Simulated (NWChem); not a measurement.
diethyl ether (C4H10O); SMILES CCOCC

```xyz
15

C     -0.1236     2.3289    -0.1898
C     -0.2995     0.9404     0.3784
O      0.5758     0.0696    -0.2821
C      0.6058    -1.2406     0.2135
C     -0.5941    -2.0820    -0.1872
H      0.9134     2.6709    -0.0564
H     -0.3465     2.3339    -1.2671
H     -0.7959     3.0429     0.3086
H     -0.0879     0.9397     1.4691
H     -1.3542     0.6176     0.2636
H      0.7112    -1.2303     1.3188
H      1.5253    -1.6943    -0.1899
H     -0.4636    -3.1211     0.1523
H     -0.7081    -2.0887    -1.2820
H     -1.5315    -1.7071     0.2511
```
Atoms are numbered in this order, from 1.

All runs: NWChem. Medium grid unless said otherwise, to which SCAN and Minnesota functionals are sensitive. The geometry was optimised at PBE0/def2-SVP. Hybrids' shares of exact exchange are those that their runs print; pure functionals count as 0. The functionals differ in more than this share.

```
row                                     share of exact exchange  orbital gap (eV)
--------------------------------------  -----------------------  ----------------
LDA (Slater exchange, VWN5)/def2-TZVPD                     0.00              5.63
PBE/def2-TZVPD                                             0.00              5.57
B3LYP/def2-TZVPD                                           0.20              7.24
PBE0/def2-TZVPD                                            0.25              7.72
M06-2X/def2-TZVPD                                          0.54              9.38
Hartree-Fock/def2-TZVPD                                    1.00          withheld
```

Q: Fit a straight line of the last column on the one before it, predict the withheld value, and compare with the run.

A: 
1. Means of the 5 shown rows: x = 0.198, y = 7.108. Slope Σ(x − x̄)(y − ȳ)/Σ(x − x̄)² = 1.406/0.1981 = 7.100; intercept 5.702.
2. The shown rows scatter about the line by 0.155 (root mean square); the largest residual is +0.24, at PBE0/def2-TZVPD.
3. At x = 1.00 (Hartree-Fock/def2-TZVPD; beyond the shown range) the line gives 12.80.
4. The run gives 13.26, +0.46 from the line, 3.0 times the scatter.
